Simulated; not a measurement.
# ZrH3: from a guess to a relaxed structure, part 2 of 3

Aim: relax a trial structure of ZrH3 and see where it ends.

DFT PBE, scalar-relativistic, plane waves, PAW.

**3. Coarse relaxation**

input.yaml reads:

```yaml
crystal:
  lattice:
    - [-2.20405441, 2.20405441, 2.20405441]
    - [2.20405441, -2.20405441, 2.20405441]
    - [2.20405441, 2.20405441, -2.20405441]
  atoms:
    - { symbol: Zr, position: [0.0, 0.0, 0.0] }
    - { symbol: H, position: [0.0, 0.5, 0.5] }
    - { symbol: H, position: [0.5, 0.0, 0.5] }
    - { symbol: H, position: [0.5, 0.5, 0.0] }
basis:
  ecutwfc: 420
kpoints:
  mp_grid: { grid: [6, 6, 6] }
hamiltonian:
  xc: pbe
scf:
  occupations: { method: gaussian, width: 0.1 }
  lower_state_search: "off"
output:
  forces: true
  stress: true
  eigenvalues: true
relax:
  adjacent_minimum: "off"
  f_tol: 0.04
  max_steps: 70
  cell: { stress_tol: 0.4 }
```

Started as:

```console
dft run input.yaml --threads 1 --pin off --max-ram 2560MiB --backend cpu --events-out ev --progress --plain --runs-dir out
```

What it wrote:

```text
Warning: RAYON_NUM_THREADS=1 ignored (pool sized by the plan → 1); use --threads N
Engine: dft, x86_64-unknown-linux-gnu
Pseudopotentials: kind: paw
Pseudopotential: Zr, paw, valence charge 12, recommended cutoff 420 eV (normal), Zr.paw
Pseudopotential: H, paw, valence charge 1, recommended cutoff 420 eV (normal), H.paw
Functional definition: PBE
  parameter kappa = 0.804
  parameter beta = 0.06672455060314922
  exchange = pbe_x(kappa = kappa, mu = beta*pi^2/3)
  correlation = pbe_c(beta = beta)
Crystal: 4 atoms, lattice volume = 42.828 Å³
Basis set: ecut = 420 eV, 887 PW (Γ), exchange–correlation on 54×54×54 points (8 copies of the dense FFT grid, shifted against one another)
Bands: 12, of which v1, the nominal top of the filled ones, is band 8 counted from 1 (7 counted from 0)
Symmetry: 48 space group operations
Space group: Im-3m (ITA 229), of the structure as read, at distance tolerance 3.5e-5 Å
k-points: 16 of 216
Non-local potential: Zr, projectors of the file, l = 0: 3, l = 1: 2, l = 2: 2, l = 3: 2
Non-local potential: H, projectors of the file, l = 0: 2, l = 1: 1
PAW form: soft (Blöchl's): semilocal exchange-correlation on the pseudo side does not see the compensation charge
PAW one-centre angular grid: Zr, 590 points (default); XC on 64 Gauss nodes
PAW one-centre angular grid: H, 110 points (default); XC on 64 Gauss nodes
Initial density: superposition of atomic densities (neutral atoms: chi_scale 0, normalization atom), corrected by the library's trained network
Initial wavefunctions: pseudopotential atomic-orbital guess
Functional: x = pbe(κ = 0.804, μ = 0.2195149727645171), c = pbe(β = 0.06672455060314922)
SCF iter   1: F=—  HF=-4229.895063 eV  |F-HF|=—  |Δ(HF+E_count)|=         —  Δρ=3.95e-3  dr2=5.17e-3  ethr=1.77e-3  ⟨swp⟩=4.9  Hψ=971  notcnv=0
preconditioner: auto → none  [insulator: Δε(μ)=0.109 eV  Ē_g=5.416 eV  σ=0.100 eV  W_gap=0.56  n_scr=12 (ndim 8)  ℏωp=15.0 eV  f_vac=0.000  D(μ)=2.59/eV (n_scr^D=18)  ε∞_Penn≈8.7]
SCF iter   2: F=—  HF=-4229.894098 eV  |F-HF|=—  |Δ(HF+E_count)|=   9.64e-4  Δρ=1.84e-3  dr2=1.13e-3  ethr=3.44e-5  ⟨swp⟩=1.0  Hψ=320  notcnv=0
SCF iter   3: F=—  HF=-4229.894150 eV  |F-HF|=—  |Δ(HF+E_count)|=   5.14e-5  Δρ=1.80e-4  dr2=4.29e-6  ethr=7.53e-6  ⟨swp⟩=2.2  Hψ=234  notcnv=0
SCF iter   4: F=—  HF=-4229.894155 eV  |F-HF|=—  |Δ(HF+E_count)|=   5.34e-6  Δρ=5.41e-5  dr2=3.61e-7  ethr=2.86e-8  ⟨swp⟩=2.1  Hψ=311  notcnv=0
iter 5 did not close the SCF: its close was put off for the readings that it lacked (scf_convergence_deferred on its scf_iter line)
SCF iter   5: F=-4229.894156 eV  HF=-4229.894156 eV  |F-HF|=8.89e-10  |Δ(HF+E_count)|=   7.70e-7  Δρ=3.74e-6  dr2=3.10e-9  ethr=2.41e-9  ⟨swp⟩=2.5  Hψ=284  notcnv=0
SCF iter   6: F=-4229.894156 eV  HF=-4229.894156 eV  |F-HF|=1.09e-11  |Δ(HF+E_count)|=  4.13e-10  Δρ=9.10e-7  dr2=1.25e-10  ethr=2.07e-11  ⟨swp⟩=2.3  Hψ=629  notcnv=0
SCF 1 converged in 6 iterations: F = -4229.894156 eV  dr2 = 1.25e-10
relax step   1: F+E_penalty+E_count = -4229.89415582 eV  Δ(F+E_penalty+E_count) = +0.000e0 eV  max|allowed force component| = 2.472e-31 eV/Å  Δτ_max = 0.0000 Å  P = -17.028 GPa  Ω = 42.828 Å³  (6 SCF iters, dr2 threshold 1.00e-7 eV, accepted)
Crystal: 4 atoms, lattice volume = 36.999 Å³
Basis set: ecut = 420 eV, 683 PW (Γ), exchange–correlation on 54×54×54 points (8 copies of the dense FFT grid, shifted against one another)
Initial density: handed on by an earlier stage of this run
Initial wavefunctions: those handed on with the density
iter 1 solved again at ethr=1.97e-4 eV; its pass at ethr=3.10e-3 eV (dr2=2.96e-2 eV) is discarded
SCF iter   1: F=—  HF=-4230.435964 eV  |F-HF|=—  |Δ(HF+E_count)|=         —  Δρ=9.16e-3  dr2=2.97e-2  ethr=1.97e-4  ⟨swp⟩=1.0  Hψ=1260  notcnv=0
preconditioner: auto → none  [insulator: Δε(μ)=0.182 eV  Ē_g=6.334 eV  σ=0.100 eV  W_gap=0.73  n_scr=12 (ndim 8)  ℏωp=16.2 eV  f_vac=0.000  D(μ)=1.99/eV (n_scr^D=18)  ε∞_Penn≈7.5]
SCF iter   2: F=—  HF=-4230.429692 eV  |F-HF|=—  |Δ(HF+E_count)|=   6.27e-3  Δρ=4.26e-3  dr2=6.13e-3  ethr=1.97e-4  ⟨swp⟩=1.0  Hψ=192  notcnv=0
SCF iter   3: F=—  HF=-4230.428100 eV  |F-HF|=—  |Δ(HF+E_count)|=   1.59e-3  Δρ=3.03e-4  dr2=1.49e-5  ethr=4.09e-5  ⟨swp⟩=2.3  Hψ=242  notcnv=0
SCF iter   4: F=—  HF=-4230.428115 eV  |F-HF|=—  |Δ(HF+E_count)|=   1.48e-5  Δρ=4.47e-5  dr2=3.04e-7  ethr=9.91e-8  ⟨swp⟩=2.0  Hψ=314  notcnv=0
iter 5 did not close the SCF: its close was put off for the readings that it lacked (scf_convergence_deferred on its scf_iter line)
SCF iter   5: F=-4230.428115 eV  HF=-4230.428115 eV  |F-HF|=4.98e-9  |Δ(HF+E_count)|=   2.76e-7  Δρ=8.29e-6  dr2=5.34e-9  ethr=2.03e-9  ⟨swp⟩=2.0  Hψ=252  notcnv=0
SCF iter   6: F=-4230.428115 eV  HF=-4230.428115 eV  |F-HF|=8.55e-11  |Δ(HF+E_count)|=   5.46e-9  Δρ=6.51e-7  dr2=1.20e-10  ethr=3.56e-11  ⟨swp⟩=1.5  Hψ=552  notcnv=0
SCF 2 converged in 6 iterations: F = -4230.428115 eV  dr2 = 1.20e-10
relax step   2: F+E_penalty+E_count = -4230.42811483 eV  Δ(F+E_penalty+E_count) = -5.340e-1 eV  max|allowed force component| = 5.659e-31 eV/Å  Δτ_max = 0.0000 Å  P = -11.139 GPa  Ω = 36.999 Å³  energy of the carried Pulay correction = +5.205e-3 eV  (6 SCF iters, dr2 threshold 4.00e-7 eV, accepted)
Crystal: 4 atoms, lattice volume = 31.603 Å³
Basis set: ecut = 420 eV, 627 PW (Γ), exchange–correlation on 54×54×54 points (8 copies of the dense FFT grid, shifted against one another)
iter 1 solved again at ethr=2.42e-4 eV; its pass at ethr=3.10e-3 eV (dr2=3.63e-2 eV) is discarded
SCF iter   1: F=—  HF=-4230.633065 eV  |F-HF|=—  |Δ(HF+E_count)|=         —  Δρ=1.14e-2  dr2=3.64e-2  ethr=2.42e-4  ⟨swp⟩=1.0  Hψ=1273  notcnv=0
preconditioner: auto → none  [insulator: Δε(μ)=0.184 eV  Ē_g=7.310 eV  σ=0.100 eV  W_gap=0.72  n_scr=12 (ndim 8)  ℏωp=17.5 eV  f_vac=0.000  D(μ)=1.64/eV (n_scr^D=12)  ε∞_Penn≈6.7]
SCF iter   2: F=—  HF=-4230.623358 eV  |F-HF|=—  |Δ(HF+E_count)|=   9.71e-3  Δρ=2.34e-3  dr2=1.91e-3  ethr=2.42e-4  ⟨swp⟩=2.2  Hψ=322  notcnv=0
SCF iter   3: F=—  HF=-4230.622872 eV  |F-HF|=—  |Δ(HF+E_count)|=   4.86e-4  Δρ=1.16e-3  dr2=2.72e-4  ethr=1.28e-5  ⟨swp⟩=2.6  Hψ=309  notcnv=0
SCF iter   4: F=—  HF=-4230.622849 eV  |F-HF|=—  |Δ(HF+E_count)|=   2.35e-5  Δρ=2.35e-4  dr2=1.19e-5  ethr=1.81e-6  ⟨swp⟩=1.0  Hψ=192  notcnv=0
iter 5 did not close the SCF: its close was put off for the readings that it lacked (scf_convergence_deferred on its scf_iter line)
SCF iter   5: F=-4230.622849 eV  HF=-4230.622849 eV  |F-HF|=3.49e-8  |Δ(HF+E_count)|=   6.43e-7  Δρ=2.00e-5  dr2=7.04e-8  ethr=7.92e-8  ⟨swp⟩=2.1  Hψ=312  notcnv=0
SCF iter   6: F=-4230.622849 eV  HF=-4230.622849 eV  |F-HF|=8.91e-11  |Δ(HF+E_count)|=   3.98e-8  Δρ=1.95e-6  dr2=9.44e-10  ethr=4.70e-10  ⟨swp⟩=1.9  Hψ=632  notcnv=0
the search or the solves at the SCF's close seem to have found levels that the self-consistency loop had missed (the run counts 1). By its estimate they hold under 1e-12 electrons; where the run keeps them, the occupations were computed again with them
SCF 3 converged in 6 iterations: F = -4230.622849 eV  dr2 = 9.44e-10
relax step   3: F+E_penalty+E_count = -4230.62284924 eV  Δ(F+E_penalty+E_count) = -1.947e-1 eV  max|allowed force component| = 7.823e-30 eV/Å  Δτ_max = 0.0000 Å  P = +1.576 GPa  Ω = 31.603 Å³  energy of the carried Pulay correction = +1.075e-2 eV  (6 SCF iters, dr2 threshold 4.00e-7 eV, accepted)
Crystal: 4 atoms, lattice volume = 32.185 Å³
iter 1 solved again at ethr=4.17e-6 eV; its pass at ethr=3.10e-3 eV (dr2=6.25e-4 eV) is discarded
SCF iter   1: F=—  HF=-4230.624594 eV  |F-HF|=—  |Δ(HF+E_count)|=         —  Δρ=1.45e-3  dr2=6.16e-4  ethr=4.17e-6  ⟨swp⟩=2.0  Hψ=1223  notcnv=0
preconditioner: auto → none  [insulator: Δε(μ)=0.160 eV  Ē_g=7.100 eV  σ=0.100 eV  W_gap=0.67  n_scr=12 (ndim 8)  ℏωp=17.3 eV  f_vac=0.000  D(μ)=1.77/eV (n_scr^D=18)  ε∞_Penn≈6.9]
SCF iter   2: F=—  HF=-4230.624459 eV  |F-HF|=—  |Δ(HF+E_count)|=   1.35e-4  Δρ=6.70e-4  dr2=1.25e-4  ethr=4.10e-6  ⟨swp⟩=1.1  Hψ=194  notcnv=0
SCF iter   3: F=—  HF=-4230.624423 eV  |F-HF|=—  |Δ(HF+E_count)|=   3.58e-5  Δρ=5.77e-5  dr2=8.26e-7  ethr=8.35e-7  ⟨swp⟩=1.9  Hψ=221  notcnv=0
iter 4 did not close the SCF: its close was put off for the readings that it lacked (scf_convergence_deferred on its scf_iter line)
SCF iter   4: F=-4230.624423 eV  HF=-4230.624423 eV  |F-HF|=3.27e-8  |Δ(HF+E_count)|=   9.25e-8  Δρ=1.34e-5  dr2=2.39e-8  ethr=5.51e-9  ⟨swp⟩=2.2  Hψ=262  notcnv=0
iter 5 did not close the SCF: its close was put off for the readings that it lacked (scf_convergence_deferred on its scf_iter line)
SCF iter   5: F=-4230.624423 eV  HF=-4230.624423 eV  |F-HF|=6.53e-10  |Δ(HF+E_count)|=   3.74e-8  Δρ=1.90e-6  dr2=1.05e-9  ethr=1.60e-10  ⟨swp⟩=2.1  Hψ=275  notcnv=0
SCF iter   6: F=-4230.624423 eV  HF=-4230.624423 eV  |F-HF|=7.28e-12  |Δ(HF+E_count)|=  2.78e-10  Δρ=1.99e-7  dr2=1.12e-11  ethr=7.00e-12  ⟨swp⟩=1.2  Hψ=523  notcnv=0
SCF 4 converged in 6 iterations: F = -4230.624423 eV  dr2 = 1.12e-11
relax step   4: F+E_penalty+E_count = -4230.62442299 eV  Δ(F+E_penalty+E_count) = -1.574e-3 eV  max|allowed force component| = 5.416e-31 eV/Å  Δτ_max = 0.0000 Å  P = -0.330 GPa  Ω = 32.185 Å³  energy of the carried Pulay correction = +1.012e-2 eV  (6 SCF iters, dr2 threshold 4.00e-7 eV, accepted)
Basis set: ecut = 420 eV, 627 PW (Γ), exchange–correlation on 48×48×48 points (8 copies of the dense FFT grid, shifted against one another)
Initial wavefunctions: pseudopotential atomic-orbital guess (no wavefunctions were taken with the density)
iter 1 solved again at ethr=9.92e-8 eV; its pass at ethr=3.10e-3 eV (dr2=1.49e-5 eV) is discarded
SCF iter   1: F=—  HF=-4230.618791 eV  |F-HF|=—  |Δ(HF+E_count)|=         —  Δρ=6.03e-4  dr2=1.19e-5  ethr=9.92e-8  ⟨swp⟩=3.1  Hψ=1518  notcnv=0
preconditioner: auto → none  [insulator: Δε(μ)=0.163 eV  Ē_g=7.110 eV  σ=0.100 eV  W_gap=0.68  n_scr=12 (ndim 8)  ℏωp=17.3 eV  f_vac=0.000  D(μ)=1.75/eV (n_scr^D=18)  ε∞_Penn≈6.9]
SCF iter   2: F=—  HF=-4230.618843 eV  |F-HF|=—  |Δ(HF+E_count)|=   5.17e-5  Δρ=3.04e-4  dr2=2.87e-6  ethr=7.95e-8  ⟨swp⟩=2.0  Hψ=237  notcnv=0
SCF iter   3: F=—  HF=-4230.618863 eV  |F-HF|=—  |Δ(HF+E_count)|=   2.00e-5  Δρ=6.76e-6  dr2=3.30e-9  ethr=1.91e-8  ⟨swp⟩=2.0  Hψ=243  notcnv=0
SCF iter   4: F=—  HF=-4230.618862 eV  |F-HF|=—  |Δ(HF+E_count)|=   5.40e-7  Δρ=1.21e-6  dr2=2.99e-10  ethr=2.20e-11  ⟨swp⟩=2.9  Hψ=317  notcnv=0
iter 5 did not close the SCF: its close was put off for the readings that it lacked (scf_convergence_deferred on its scf_iter line)
SCF iter   5: F=-4230.618862 eV  HF=-4230.618862 eV  |F-HF|=0.00e0  |Δ(HF+E_count)|=  1.29e-10  Δρ=1.57e-7  dr2=4.22e-12  ethr=1.99e-12  ⟨swp⟩=2.2  Hψ=267  notcnv=0
SCF iter   6: F=-4230.618862 eV  HF=-4230.618862 eV  |F-HF|=0.00e0  |Δ(HF+E_count)|=  2.73e-12  Δρ=1.46e-8  dr2=2.60e-14  ethr=1.00e-12  ⟨swp⟩=1.2  Hψ=464  notcnv=0
SCF 5 converged in 6 iterations: F = -4230.618862 eV  dr2 = 2.60e-14
relax step   5: F+E_penalty+E_count = -4230.61886246 eV  Δ(F+E_penalty+E_count) = +5.561e-3 eV  max|allowed force component| = 1.003e-30 eV/Å  Δτ_max = 0.0000 Å  P = -0.463 GPa  Ω = 32.185 Å³  stress off target by 4.63e-1 GPa  SCF on the basis re-selected at this cell (its energy is not comparable with the rows above)  (6 SCF iters)
basis re-selected at this cell: Δ(F+E_penalty+E_count) = +5.561e-3 eV, ΔP = -0.133 GPa vs the last step (what re-selecting the basis moved, of the pressure what is left beyond the Pulay correction that the steps carried, after the strain that the cell walked since its last selection, with what the two solves' SCF thresholds leave and, on support functions, any second-order correction that the steps lacked; it is no measure of the basis error at this ecutwfc). The dense FFT grid was sized anew with the basis: this SCF ran on 24×24×24 points, the steps before it on 27×27×27, so part of this shift can come from that change (see relax.cell in the input reference). This SCF's stress stands 4.63e-1 GPa from its target on what of the cell is left free (relax.cell.stress_tol is 4.00e-1 GPa) and its largest allowed force component is 1.00e-30 eV/Å (relax.f_tol is 4.00e-2 eV/Å): not within both, so this SCF does not close the relaxation
Crystal: 4 atoms, lattice volume = 32.041 Å³
iter 1 solved again at ethr=2.58e-7 eV; its pass at ethr=3.10e-3 eV (dr2=3.86e-5 eV) is discarded
SCF iter   1: F=—  HF=-4230.619258 eV  |F-HF|=—  |Δ(HF+E_count)|=         —  Δρ=3.54e-4  dr2=3.61e-5  ethr=2.58e-7  ⟨swp⟩=2.9  Hψ=1247  notcnv=0
preconditioner: auto → none  [insulator: Δε(μ)=0.164 eV  Ē_g=7.142 eV  σ=0.100 eV  W_gap=0.68  n_scr=12 (ndim 8)  ℏωp=17.4 eV  f_vac=0.000  D(μ)=1.74/eV (n_scr^D=12)  ε∞_Penn≈6.9]
SCF iter   2: F=—  HF=-4230.619248 eV  |F-HF|=—  |Δ(HF+E_count)|=   1.04e-5  Δρ=1.64e-4  dr2=7.39e-6  ethr=2.41e-7  ⟨swp⟩=1.1  Hψ=194  notcnv=0
iter 3 did not close the SCF: its close was put off for the readings that it lacked (scf_convergence_deferred on its scf_iter line)
SCF iter   3: F=-4230.619245 eV  HF=-4230.619245 eV  |F-HF|=9.30e-9  |Δ(HF+E_count)|=   2.10e-6  Δρ=1.39e-5  dr2=4.36e-8  ethr=4.93e-8  ⟨swp⟩=2.1  Hψ=227  notcnv=0
iter 4 did not close the SCF: its close was put off for the readings that it lacked (scf_convergence_deferred on its scf_iter line)
SCF iter   4: F=-4230.619245 eV  HF=-4230.619245 eV  |F-HF|=1.50e-9  |Δ(HF+E_count)|=   2.49e-9  Δρ=2.86e-6  dr2=1.04e-9  ethr=2.90e-10  ⟨swp⟩=2.2  Hψ=261  notcnv=0
iter 5 did not close the SCF: its close was put off for the readings that it lacked (scf_convergence_deferred on its scf_iter line)
SCF iter   5: F=-4230.619245 eV  HF=-4230.619245 eV  |F-HF|=1.91e-11  |Δ(HF+E_count)|=   1.69e-9  Δρ=3.62e-7  dr2=3.40e-11  ethr=6.91e-12  ⟨swp⟩=2.1  Hψ=265  notcnv=0
SCF iter   6: F=-4230.619245 eV  HF=-4230.619245 eV  |F-HF|=9.09e-13  |Δ(HF+E_count)|=  8.19e-12  Δρ=3.11e-8  dr2=2.08e-13  ethr=1.00e-12  ⟨swp⟩=1.0  Hψ=450  notcnv=0
SCF 6 converged in 6 iterations: F = -4230.619245 eV  dr2 = 2.08e-13
relax step   6: F+E_penalty+E_count = -4230.61924542 eV  Δ(F+E_penalty+E_count) = -3.830e-4 eV  max|allowed force component| = 1.092e-30 eV/Å  Δτ_max = 0.0000 Å  P = -0.008 GPa  Ω = 32.041 Å³  energy of the carried Pulay correction = +1.717e-4 eV  (6 SCF iters, dr2 threshold 4.00e-7 eV, accepted)
iter 1 solved again at ethr=3.67e-8 eV; its pass at ethr=3.10e-3 eV (dr2=5.50e-6 eV) is discarded
SCF iter   1: F=—  HF=-4230.619030 eV  |F-HF|=—  |Δ(HF+E_count)|=         —  Δρ=1.95e-5  dr2=1.47e-8  ethr=3.67e-8  ⟨swp⟩=3.4  Hψ=1586  notcnv=0
preconditioner: auto → none  [insulator: Δε(μ)=0.163 eV  Ē_g=7.139 eV  σ=0.100 eV  W_gap=0.68  n_scr=12 (ndim 8)  ℏωp=17.4 eV  f_vac=0.000  D(μ)=1.75/eV (n_scr^D=18)  ε∞_Penn≈6.9]
SCF iter   2: F=—  HF=-4230.619028 eV  |F-HF|=—  |Δ(HF+E_count)|=   1.77e-6  Δρ=9.88e-6  dr2=3.39e-9  ethr=9.79e-11  ⟨swp⟩=2.0  Hψ=267  notcnv=0
iter 3 did not close the SCF: its close was put off for the readings that it lacked (scf_convergence_deferred on its scf_iter line)
SCF iter   3: F=-4230.619028 eV  HF=-4230.619028 eV  |F-HF|=2.91e-11  |Δ(HF+E_count)|=   1.89e-8  Δρ=3.91e-7  dr2=1.08e-11  ethr=2.26e-11  ⟨swp⟩=2.0  Hψ=248  notcnv=0
iter 4 did not close the SCF: its close was put off for the readings that it lacked (scf_convergence_deferred on its scf_iter line)
SCF iter   4: F=-4230.619028 eV  HF=-4230.619028 eV  |F-HF|=9.09e-13  |Δ(HF+E_count)|=  3.46e-11  Δρ=5.78e-8  dr2=4.20e-13  ethr=1.00e-12  ⟨swp⟩=1.1  Hψ=197  notcnv=0
iter 5 did not close the SCF: its close was put off for the readings that it lacked (scf_convergence_deferred on its scf_iter line)
SCF iter   5: F=-4230.619028 eV  HF=-4230.619028 eV  |F-HF|=0.00e0  |Δ(HF+E_count)|=  9.09e-13  Δρ=9.59e-9  dr2=1.25e-14  ethr=1.00e-12  ⟨swp⟩=1.0  Hψ=192  notcnv=0
iter 6 did not close the SCF: its close was put off for the readings that it lacked (scf_convergence_deferred on its scf_iter line)
SCF iter   6: F=-4230.619028 eV  HF=-4230.619028 eV  |F-HF|=1.82e-12  |Δ(HF+E_count)|=  1.82e-12  Δρ=2.91e-9  dr2=1.93e-15  ethr=1.00e-12  ⟨swp⟩=1.0  Hψ=192  notcnv=0
SCF iter   7: F=-4230.619028 eV  HF=-4230.619028 eV  |F-HF|=2.73e-12  |Δ(HF+E_count)|=  3.64e-12  Δρ=6.74e-10  dr2=9.66e-17  ethr=1.00e-12  ⟨swp⟩=1.2  Hψ=451  notcnv=0
SCF 7 converged in 7 iterations: F = -4230.619028 eV  dr2 = 9.66e-17
relax step   7: F+E_penalty+E_count = -4230.61902837 eV  Δ(F+E_penalty+E_count) = +2.170e-4 eV  max|allowed force component| = 9.440e-31 eV/Å  Δτ_max = 0.0000 Å  P = -0.010 GPa  Ω = 32.041 Å³  stress off target by 9.89e-3 GPa  SCF on the basis re-selected at this cell (its energy is not comparable with the rows above)  (7 SCF iters)
basis re-selected at this cell: Δ(F+E_penalty+E_count) = +2.170e-4 eV, ΔP = -0.002 GPa vs the last step (what re-selecting the basis moved, of the pressure what is left beyond the Pulay correction that the steps carried, after the strain that the cell walked since its last selection, with what the two solves' SCF thresholds leave and, on support functions, any second-order correction that the steps lacked; it is no measure of the basis error at this ecutwfc). This SCF's stress stands 9.89e-3 GPa from its target on what of the cell is left free (relax.cell.stress_tol is 4.00e-1 GPa) and its largest allowed force component is 9.44e-31 eV/Å (relax.f_tol is 4.00e-2 eV/Å): within both
SCF converged after 7 iterations
Free energy (F): -4230.619028 eV
Harris-Foulkes:  -4230.619028 eV  (|F-HF|=2.73e-12)
Internal energy: -4230.610294 eV  (E = F + TS)
E sigma→0 (E₀):  -4230.614661 eV
Entropy (-TS):   -0.008735 eV (-2.184 meV/atom)
Fermi energy:    11.418145 eV
--- Per-component energies (eV) ---
  E_band       = -124.036441
  E_kinetic    = 374.572542
  E_local      = -699.787429  (includes V_loc(G=0)·N_el)
  E_nonlocal   = 83.824274
  E_hartree    = 212.955389
  E_xc         = -189.200765
  E_vxc        = -226.692366  (∫ρ·V_xc dr)
  E_paw        = -2955.255883  (= ΣΔE_a)
  E_vpaw       = -81.860683  (= ΣTr[D̂ρ^β])
  E_aug_tail   = -0.003558  (compensation charges beyond the density's cutoff)
  E_ewald      = -1057.714864
  E_smearing   = -0.008735  (= −TS)
  E_closure    = -0.000000  (closes the sum)
  Σ components = -4230.619028   (vs F -4230.619028, Δ=0.00e0)
--- Forces (eV/Å), atoms counted from 1 ---
  atom   1  Zr    -0.00000000     0.00000000    -0.00000000
  atom   2  H     -0.00000000    -0.00000000    -0.00000000
  atom   3  H      0.00000000     0.00000000    -0.00000000
  atom   4  H      0.00000000    -0.00000000     0.00000000
  max |Σ_I F_I| component: 5.07e-32 eV/Å
--- Stress (GPa, compression-positive) ---
       -0.009889      -0.000000      -0.000000
        0.000000      -0.009889      -0.000000
        0.000000       0.000000      -0.009889
  P = ⅓ Tr σ = -0.0099 GPa (-0.099 kbar)
--- Band table (eV; the first three rows and the last of 16) ---
  k-point 0: bands = ["-38.1761", "-16.0382", "-16.0382", "-16.0382", "1.2599", "8.6166", "8.6166", "11.4832", "11.4832", "11.4832", "19.6340", "19.6340"]
  k-point 1: bands = ["-38.1651", "-16.1474", "-16.0681", "-16.0462", "1.8741", "7.9715", "8.9055", "11.0045", "11.4594", "12.0925", "17.9095", "18.8815"]
  k-point 2: bands = ["-38.1429", "-16.3573", "-16.1271", "-16.0622", "3.3947", "6.5979", "9.7999", "10.2546", "11.9359", "13.7067", "14.7765", "16.6955"]
  k-point 15: bands = ["-38.1033", "-16.2936", "-16.2936", "-16.2936", "3.9983", "3.9983", "12.2235", "14.5623", "14.5623", "14.5623", "14.6749", "14.6749"]
--- Relaxed structure (5 steps of the walk, 5 accepted, 2 SCFs on fresh bases) ---
  F+E_penalty+E_count = -4230.61902837 eV   max|allowed force component| = 9.440e-31 eV/Å   (the final SCF, on the basis selected at the relaxed cell)
  cell:  # Å, volume = 32.0413 Å³
    - [-2.000860671858729, 2.000860671858729, 2.000860671858729]
    - [2.000860671858729, -2.000860671858729, 2.000860671858729]
    - [2.000860671858729, 2.000860671858729, -2.000860671858729]
  atoms:
    - { symbol: Zr, position: [7.452435983871487e-36, -1.1946653103817556e-35, -8.590212469849646e-36] }
    - { symbol: H, position: [3.899359193559081e-34, 0.5, 0.5] }
    - { symbol: H, position: [0.5, 8.809164947539285e-35, 0.5] }
    - { symbol: H, position: [0.5, 0.5, -2.985330770264578e-35] }
```

It took 4.2 s on 1 thread of AMD EPYC 7B13 (Zen 3), shared host; peak memory 0.34 GiB.

Relaxation path:

| step | E - E(step 1) (eV/cell) | largest force component (eV/Å) | pressure (GPa) | volume (Å³) |
| --- | --- | --- | --- | --- |
| 1 | 0.0000 | 0.0000 | -17.03 | 42.83 |
| 2 | -0.5340 | 0.0000 | -11.14 | 37.00 |
| 3 | -0.7287 | 0.0000 | 1.58 | 31.60 |
| 4 | -0.7303 | 0.0000 | -0.33 | 32.18 |
| 5 | -0.7247 | 0.0000 | -0.46 | 32.18 |
| 6 | -0.7251 | 0.0000 | -0.01 | 32.04 |
| 7 | -0.7249 | 0.0000 | -0.01 | 32.04 |

Step 1 is the start. Steps 5, 7 each repeat the geometry before them on a plane-wave basis chosen anew, so the energy can jump there without any move.

Lengths and angles in the start's conventional setting:

|  | before | after | change |
| --- | --- | --- | --- |
| a (Å) | 4.408 | 4.002 | -9.2 % |
| b (Å) | 4.408 | 4.002 | -9.2 % |
| c (Å) | 4.408 | 4.002 | -9.2 % |
| volume (Å³/atom) | 10.71 | 8.01 | -25.2 % |
| shortest distance (Å) | 2.204 | 2.001 | -9.2 % |
| space group (0.01 Å) | Im-3m | Im-3m | same |

Forces and stress were held to the start's 48 operations: a distortion of lower symmetry was not tested.

(Part 2 of 3 ends here.)
